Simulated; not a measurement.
# SrV (element-swapped structure): how the settings move a relaxation

How sensitive is a relaxation of SrV (element-swapped structure) to its settings? A reference run comes first, then three runs with altered input.

Method: reference: DFT PBE, plane waves, PAW, scalar-relativistic, no spin polarisation.

1 further run of the same task is left out (for a known fault of the program).

## Step 1: The system as given

It takes space group Pm-3m (No. 221, cubic). Conventional cell: a = 3.607 Å, b = 3.607 Å, c = 3.607 Å, α = 90.00°, β = 90.00°, γ = 90.00°. Sr (site symmetry m-3m) is surrounded by 8 V at 3.12 Å. Around V (site symmetry m-3m) lie 8 Sr at 3.12 Å.

Coordinates:

```xyz
2
Lattice="3.6075 0.0000 0.0000 0.0000 3.6075 0.0000 0.0000 0.0000 3.6075" Properties=species:S:1:pos:R:3 pbc="T T T"
Sr    0.0000    0.0000    0.0000
V     1.8037    1.8037    1.8037
```

## Step 2: Reference

input.yaml

```yaml
crystal:
  lattice:
    - [3.607495, 0.0, 0.0]
    - [0.0, 3.607495, 0.0]
    - [0.0, 0.0, 3.607495]
  atoms:
    - { symbol: Sr, position: [0.0, 0.0, 0.0] }
    - { symbol: V, position: [0.5, 0.5, 0.5] }
  symmetry: { tolerance: 0.0003 }
kpoints:
  mp_grid: { grid: [5, 5, 5], shift: [0, 0, 0] }
magnetization:
  spin_polarized: false
scf:
  occupations: { method: fermi_dirac, width: 0.0174 }
hamiltonian:
  pseudopotentials: { kind: paw }
  xc: pbe
basis:
  ecutwfc: 420
output:
  forces: true
  stress: true
  eigenvalues: true
relax:
  max_steps: 40
  cell: {}
```

Started as:

```sh
> dft run input.yaml --threads 1 --pin off --max-ram 2560MiB --backend cpu --events-out ev --progress --plain --runs-dir out
```

Output (excerpt; [...] marks lines left out):

```text
Warning: RAYON_NUM_THREADS=1 ignored (pool sized by the plan → 1); use --threads N
[...]
Pseudopotentials: kind: paw
Pseudopotential: Sr, paw, valence charge 10, recommended cutoff 420 eV (normal), Sr.paw
Pseudopotential: V, paw, valence charge 13, recommended cutoff 420 eV (normal), V.paw
Functional definition: PBE
[...]
Crystal: 2 atoms, lattice volume = 46.948 Å³
Basis set: ecut = 420 eV, 925 PW (Γ), exchange–correlation on 50×50×50 points (8 copies of the dense FFT grid, shifted against one another)
Bands: 16, of which v1, the nominal top of the filled ones, is band 12 counted from 1 (11 counted from 0)
Symmetry: 48 space group operations
Space group: Pm-3m (ITA 221), of the structure as read, at distance tolerance 1.1e-3 Å
[...]
  P = ⅓ Tr σ = 0.0466 GPa (0.466 kbar)
--- Band table (eV; the first three rows and the last of 10) ---
  k-point 0: bands = ["-54.8586", "-28.7083", "-28.7083", "-28.7083", "-25.1840", "-7.1281", "-7.1281", "-7.1281", "4.8455", "8.1412", "8.1412", "9.8420", "9.8420", "9.8420", "12.7568", "12.7568"]
[...]
--- Relaxed structure (4 steps of the walk, 4 accepted, 1 SCFs on fresh bases) ---
  F+E_penalty+E_count = -6453.52972786 eV   max|allowed force component| = 7.363e-30 eV/Å   (the final SCF, on the basis selected at the relaxed cell)
  cell:  # Å, volume = 53.2556 Å³
    - [3.762314626554406, 9.62964972193618e-35, 5.135813185032629e-34]
    - [6.098778157226247e-34, 3.762314626554406, 0.0]
    - [5.135813185032629e-34, 0.0, 3.762314626554406]
  atoms:
    - { symbol: Sr, position: [-1.067738108791411e-34, 6.673363180002967e-36, 4.4489087866308796e-36] }
    - { symbol: V, position: [0.5, 0.5, 0.5] }
```

Wall time 3.7 s (1 thread of Arm Neoverse V2, shared host); peak memory 0.29 GiB.

## Step 3: Changed: xc r2scan

input.yaml: that of step 2 with these lines changed.

```diff
@@ -17,3 +17,3 @@
   pseudopotentials: { kind: paw }
-  xc: pbe
+  xc: r2scan
 basis:
@@ -24,2 +24,6 @@
   eigenvalues: true
+  write_density: true
+  write_potential: true
+  elf: true
+  volumetric_format: npy
 relax:
```

Started as:

```sh
> dft run input.yaml --threads 1 --pin off --max-ram 2560MiB --backend cpu --events-out ev --progress --plain --runs-dir out
```

Output (excerpt; [...] marks lines left out):

```text
Warning: basis.ecutwfc = 420 eV is below the records' recommended 500 eV, and the density's cutoff is lower with it unless basis.ecutrho_ratio is high enough to keep the records' density cutoff: compare with a run at a higher cutoff
Warning: RAYON_NUM_THREADS=1 ignored (pool sized by the plan → 1); use --threads N
[...]
[... 1 set-up line as earlier in the session ...]
Pseudopotential: Sr, paw, valence charge 10, recommended cutoff 500 eV (meta_gga), Sr.paw
Pseudopotential: V, paw, valence charge 13, recommended cutoff 500 eV (meta_gga), V.paw
Functional definition: r2SCAN
[...]
--- Relaxed structure (3 steps of the walk, 3 accepted, 1 SCFs on fresh bases) ---
  F+E_penalty+E_count = -6468.75288877 eV   max|allowed force component| = 6.666e-29 eV/Å   (the final SCF, on the basis selected at the relaxed cell)
  cell:  # Å, volume = 52.7926 Å³
    - [3.7513806805727965, 0.0, -8.9876730738071e-34]
    - [-5.135813185032629e-34, 3.7513806805727965, 0.0]
    - [-1.0271626370065257e-33, 0.0, 3.7513806805727965]
  atoms:
    - { symbol: Sr, position: [-1.7795635146472533e-34, 1.557118075329709e-35, 4.448908786647064e-36] }
    - { symbol: V, position: [0.49999999999999994, 0.49999999999999994, 0.49999999999999994] }
```

It took 7.5 s on 1 thread of Arm Neoverse V2, shared host; peak memory 0.38 GiB.

Total energies don't compare across a change of functional; the final volume goes from 53.26 to 52.79 Å³. The cutoff is under what these potentials recommend, as the log warns, so basis error is mixed in.

(Part 1 of 3 ends here.)
